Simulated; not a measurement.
Task: a surface slab of LiIn, space group Fd-3m, with the DFT code, driven from Python. Give the script and its output. Use: LDA, PAW, cutoff 470 eV, 4×4×1 k-points, cold smearing of 0.1 eV.

Contents of `liin.cif`:
```cif
data_LiIn
_cell_length_a 4.798427
_cell_length_b 4.798427
_cell_length_c 4.798427
_cell_angle_alpha 60.00000
_cell_angle_beta 60.00000
_cell_angle_gamma 60.00000
_symmetry_space_group_name_H-M 'P 1'
_symmetry_Int_Tables_number 1
loop_
_symmetry_equiv_pos_as_xyz
'x, y, z'
loop_
_atom_site_label
_atom_site_type_symbol
_atom_site_fract_x
_atom_site_fract_y
_atom_site_fract_z
Li1 Li    0.500000    0.500000    0.500000
Li2 Li    0.750000    0.750000    0.750000
In3 In    0.000000    0.000000    0.000000
In4 In    0.250000    0.250000    0.250000
```

`slab_liin.py`
```python
'''A surface of LiIn: energy and work function.'''

import warnings

import dft as az
from ase.build import surface
from ase.io import read
import numpy as np


def main() -> None:
    warnings.simplefilter('ignore', az.DeckWarning)

    atoms = read('liin.cif')
    # the plane is named in the basis of this cell
    slab = surface(atoms, (1, 1, 0), 3, vacuum=7.0)
    slab.pbc = True

    print(slab.get_chemical_formula(), 'area {:.3f} A^2, cell height {:.2f} A'.format(np.linalg.norm(np.cross(slab.cell[0], slab.cell[1])), slab.cell[2, 2]))


    def common(structure):
        return (
            az.Crystal.from_ase(structure).calculation()
            .functional('lda')
            .basis(470)
            .occupations('cold')
        )


    job = common(slab)
    job = job.kpoints(4, 4, 1)
    job = job.electric_field(axis=3, dipole_correction=True)
    job = job.relax(force_tolerance=0.03, max_steps=30)
    out = job.run()
    data = out.report

    print(f'slab free energy {data["free_energy_ev"]:.4f} eV, Fermi level {data["fermi_energy_ev"]:.3f} eV')
    face = data['work_function']
    print('work function (eV), upper and lower face:', *(round(face[k], 3) for k in ('phi_plus_ev', 'phi_minus_ev') if face.get(k) is not None))
    print(f'dipole {face["dipole_moment_e_ang"]:+.4f} e A')

    print('atom   z before  z after (A)')
    for atom, site in zip(slab, out.lattice.sites):
        print(f'{atom.symbol:3s} {atom.z:9.3f} {site.position_ang[2]:9.3f}')


if __name__ == '__main__':
    main()
```

Output of `python slab_liin.py`:
```text
In6Li6 area 23.025 A^2, cell height 22.48 A
slab free energy -33954.3395 eV, Fermi level 1.396 eV
work function (eV), upper and lower face: 3.905 3.905
dipole -0.0000 e A
atom   z before  z after (A)
Li      7.000     6.943
Li      8.697     8.731
In      7.000     7.036
In      8.697     8.765
Li     10.393    10.406
Li     12.090    12.077
In     10.393    10.406
In     12.090    12.077
Li     13.786    13.752
Li     15.483    15.540
In     13.786    13.718
In     15.483    15.446
```

Notes:
- Absolute energies stand on the zero of these potentials, so only differences at equal settings mean something. A total without «per atom» is that of the cell as typed.
- The mesh is modest for a metal, so energies can be off by several to tens of meV an atom and pressures by half a GPa or more; differences at equal mesh fare better.
- The zero of the levels is a convention of the potentials, so an absolute Fermi energy is no work function.
- The starting cell is as deposited in a crystallographic database; the results hold for this polymorph, which needn't be the stable one.
- The slab is thin and cut from the structure as given; a cut can leave two unlike or polar faces, and the surface energy is then their mean. Miller indices refer to the vectors of the cell as typed, and the lattice isn't relaxed for this functional, so relaxation and surface energy can hold strain.
- Hardware and time: 33 s on 1 thread of Intel(R) Xeon(R) 6975P-C (Granite Rapids), on a shared host, peak memory 0.8 GiB.

(Lines on the test bed's own set-up are left out of the output.)
